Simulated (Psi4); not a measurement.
# SiHCl2OF (SMILES O[Si](F)(Cl)Cl) at HF/def2-SVP

What is the vertical singlet–triplet gap of SiHCl2OF at HF/def2-SVP? 

Program for the calculation: Psi4 1.11.

### 1 The molecule

SiHCl2OF: 6 atoms, total charge 0, spin state singlet. SMILES: `O[Si](F)(Cl)Cl`. Geometry: relaxed at PBE0-D4/def2-TZVP. This is one conformer, not always the lowest.

Bond lengths: O1–Si2 1.612 Å, Si2–F3 1.579 Å, Si2–Cl4 2.026 Å, Si2–Cl5 2.011 Å, O1–H6 0.959 Å. Angles: O1–Si2–F3 111.1°, O1–Si2–Cl4 111.7°, O1–Si2–Cl5 107.8°, F3–Si2–Cl4 106.6°, F3–Si2–Cl5 108.3°, Cl4–Si2–Cl5 111.3°, Si2–O1–H6 118.9°.

### 2 A single-point energy at HF/def2-SVP

calc.dat reads:

```
memory 2200 mb

molecule {
  0 1
  O     -0.95941395     0.85736874     2.12121757
  Si     0.41479488     0.02532233    -0.46751824
  F      2.99181440    -1.37326397     0.08390384
  Cl    -1.74100468    -2.40543238    -2.49368259
  Cl     1.16785075     3.18210982    -2.44625047
  H     -1.79448393    -0.40723598     3.11521352
  units bohr
  symmetry c1
}

set {
  puream        true
  e_convergence 1e-09
  d_convergence 1e-08
  scf_type      pk
}

E, wfn = energy('hf/def2-SVP', return_wfn=True)
oeprop(wfn, 'WIBERG_LOWDIN_INDICES', 'MAYER_INDICES', 'DIPOLE', title='HF')
```

Command:

```bash
$ psi4 -n 1 calc.dat calc.out
```

calc.out:

```text
[...]
  Running in c1 symmetry.
[...]
  Nuclear repulsion =  382.547113833674928
[...]
  Multiplicity = 1
[...]
  Nalpha       = 33
  Nbeta        = 33
[...]
    Number of basis functions: 87
[...]
   @RHF iter   1: -1382.40990790407295   -4.31858e-01   5.77757e-03 ADIIS/DIIS
[...]
   @RHF iter  11: -1382.51478599798725   -1.25056e-11   7.03701e-09 DIIS
[...]
    Orbital Energies [Eh]
    ---------------------
    Doubly Occupied:
       1A   -104.813831     2A   -104.810214     3A    -68.912532
       4A    -26.308599     5A    -20.596904     6A    -10.578918
       7A    -10.575506     8A     -8.053438     9A     -8.050810
      10A     -8.050735    11A     -8.050070    12A     -8.047317
      13A     -8.047283    14A     -6.267898    15A     -4.380551
      16A     -4.380242    17A     -4.379845    18A     -1.596629
      19A     -1.374835    20A     -1.136910    21A     -1.111343
      22A     -0.805917    23A     -0.750788    24A     -0.702378
      25A     -0.699452    26A     -0.639142    27A     -0.597334
      28A     -0.569850    29A     -0.546955    30A     -0.511556
      31A     -0.497025    32A     -0.485780    33A     -0.474652
[...]
  @RHF Final Energy: -1382.51478599798725
   => Energetics <=
    Nuclear Repulsion Energy =            382.5471138336749277
    One-Electron Energy =               -2676.5133215451696742
    Two-Electron Energy =                 911.4514217135076706
    Total Energy =                      -1382.5147859979872464
[...]
 Multipole Moments:
 ------------------------------------------------------------------------------------
     Multipole            Electronic (a.u.)      Nuclear  (a.u.)        Total (a.u.)
 ------------------------------------------------------------------------------------
 L = 1.  Multiply by 2.5417464519 to convert [e a0] to [Debye]
 Dipole X            :          1.3537105           -1.8802317           -0.5265211
 Dipole Y            :         -0.5661937            0.2176149           -0.3485789
 Dipole Z            :         -2.3615020            2.8439366            0.4824345
 Magnitude           :                                                    0.7946539
[...]
```

Wall time 5.4 s (1 thread of AMD EPYC 7R43 (Zen 3), shared host); peak memory 0.28 GiB.

### 3 The triplet: energy and forces at UHF/def2-SVP

cl2fhosi.json reads:

```json
{
 "schema_name": "qcschema_input",
 "schema_version": 1,
 "molecule": {
  "schema_name": "qcschema_molecule",
  "schema_version": 2,
  "symbols": ["O", "Si", "F", "Cl", "Cl", "H"],
  "geometry": [-0.95941395, 0.85736874, 2.12121757, 0.41479488, 0.02532233, -0.46751824, 2.9918144, -1.37326397, 0.08390384, -1.74100468, -2.40543238, -2.49368259, 1.16785075, 3.18210982, -2.44625047, -1.79448393, -0.40723598, 3.11521352],
  "molecular_charge": 0,
  "molecular_multiplicity": 3,
  "fix_symmetry": "c1",
  "fix_com": true,
  "fix_orientation": true
 },
 "driver": "gradient",
 "model": {
  "method": "scf",
  "basis": "def2-SVP"
 },
 "keywords": {
  "reference": "uhf",
  "puream": true,
  "e_convergence": 1e-09,
  "d_convergence": 1e-08,
  "scf_type": "pk",
  "maxiter": 100,
  "scf_properties": ["QUADRUPOLE", "DIPOLE", "MAYER_INDICES"]
 }
}
```

Command:

```bash
$ psi4 --qcschema cl2fhosi.json -n 1 --memory 2200MB
```

stdout (excerpt; [...] marks lines left out):

```text
[...]
  Running in c1 symmetry.
[...]
  Nuclear repulsion =  382.547113833674928
[...]
  Multiplicity = 3
[...]
  Nalpha       = 34
  Nbeta        = 32
[...]
    Number of basis functions: 87
[...]
   @UHF iter   1: -1381.96778322163664    1.02667e-02   6.66754e-03 ADIIS/DIIS
[...]
   @UHF iter  54: -1382.17373753544280   -1.00044e-11   5.24235e-09 DIIS
[...]
   @S^2 Observed:                2.011319081E+00
[...]
  @UHF Final Energy: -1382.17373753544280
   => Energetics <=
    Nuclear Repulsion Energy =            382.5471138336749277
    One-Electron Energy =               -2677.1831680837303793
    Two-Electron Energy =                 912.4623167146127116
    Total Energy =                      -1382.1737375354427968
  UHF NO Occupations:
  HONO-2 :   32  A 1.9970749
  HONO-1 :   33  A 1.0000000
  HONO-0 :   34  A 1.0000000
  LUNO+0 :   35  A 0.0029251
  LUNO+1 :   36  A 0.0011109
[...]
 Multipole Moments:
 ------------------------------------------------------------------------------------
     Multipole            Electronic (a.u.)      Nuclear  (a.u.)        Total (a.u.)
 ------------------------------------------------------------------------------------
 L = 1.  Multiply by 2.5417464519 to convert [e a0] to [Debye]
 Dipole X            :        -14.7966110           13.5200456           -1.2765655
 Dipole Y            :         -9.3123095            7.6503673           -1.6619422
 Dipole Z            :         69.6718002          -69.6840287           -0.0122285
 Magnitude           :                                                    2.0956671
 L = 2.  Multiply by 1.3450342976 to convert [e a0^2] to [Debye ang]
 Quadrupole XX       :       -205.0597627          168.2658567          -36.7939059
 Quadrupole XY       :        -89.6126983           91.6899702            2.0772719
[...]
  -Total Gradient:
     Atom            X                  Y                   Z
    ------   -----------------  -----------------  -----------------
       1        0.013243615915     0.009676558162    -0.046703539491
       2       -0.076610728160    -0.114567851389    -0.074402738073
       3       -0.030143837765     0.019971481610    -0.018254666939
       4        0.126783427295     0.163410613622     0.112976025835
       5       -0.025171825703    -0.064225097072     0.022371406567
       6       -0.008100651577    -0.014265704924     0.004013512085
[...]
```

The result, in JSON:

```text
{
 "driver": "gradient",
 "model": {
  "method": "scf",
  "basis": "def2-SVP"
 },
 "success": true,
 "return_result": [0.013243615915482287, 0.00967655816183921, -0.0467035394913357, -0.07661072815960804, -0.11456785138886999, -0.07440273807251196, -0.03014383776459323, 0.01997148161046991, -0.01825466693876121, 0.1267834272945827, 0.16341061362213338, 0.11297602583490858, -0.02517182570349251, -0.06422509707192353, 0.022371406567235075, -0.008100651577012702, -0.014265704924070421, 0.004013512084542481],
 "properties": {
  "calcinfo_nbasis": 87,
  "calcinfo_nmo": 87,
  "calcinfo_nalpha": 34,
  "calcinfo_nbeta": 32,
  "calcinfo_natom": 6,
  "nuclear_repulsion_energy": 382.5471138336749,
  "return_energy": -1382.1737375354428,
  "return_gradient": [0.013243615915482287, 0.00967655816183921, -0.0467035394913357, -0.07661072815960804, -0.11456785138886999, -0.07440273807251196, -0.03014383776459323, 0.01997148161046991, -0.01825466693876121, 0.1267834272945827, 0.16341061362213338, 0.11297602583490858, -0.02517182570349251, -0.06422509707192353, 0.022371406567235075, -0.008100651577012702, -0.014265704924070421, 0.004013512084542481],
  "scf_one_electron_energy": -2677.1831680837304,
  "scf_two_electron_energy": 912.4623167146127,
  "scf_dipole_moment": [-1.2765654685757912, -1.661942178742554, -0.012228547075054053],
  "scf_total_energy": -1382.1737375354428,
  "scf_total_gradient": [0.013243615915482287, 0.00967655816183921, -0.0467035394913357, -0.07661072815960804, -0.11456785138886999, -0.07440273807251196, -0.03014383776459323, 0.01997148161046991, -0.01825466693876121, 0.1267834272945827, 0.16341061362213338, 0.11297602583490858, -0.02517182570349251, -0.06422509707192353, 0.022371406567235075, -0.008100651577012702, -0.014265704924070421, 0.004013512084542481],
  "scf_iterations": 54
 }
}
```

Run time: 12 s. Hardware: 1 thread of AMD EPYC 7R43 (Zen 3), shared host; peak memory 0.28 GiB.

### 4 Outcome

Level: HF/def2-SVP.

| quantity | value |
| --- | --- |
| singlet: total energy | -1382.51479 Eh |
| singlet: dipole moment | 2.02 D |
| singlet: HOMO energy | -12.92 eV |
| singlet: LUMO energy | 4.14 eV |
| singlet: HOMO–LUMO gap | 17.06 eV |
| triplet: total energy | -1382.17374 Eh |
| triplet: dipole moment | 5.33 D |
| triplet: HOMO energy (highest over α and β) | -3.55 eV |
| triplet: LUMO energy (lowest over α and β) | -3.23 eV |
| triplet: ⟨S²⟩ | 2.011 |
| triplet: largest force on an atom | 12.119 eV/Å |
| vertical energy of the triplet above the singlet | 9.280 eV |

**Reading.** At this shape the triplet lies 9.28 eV (895 kJ/mol) above the singlet.
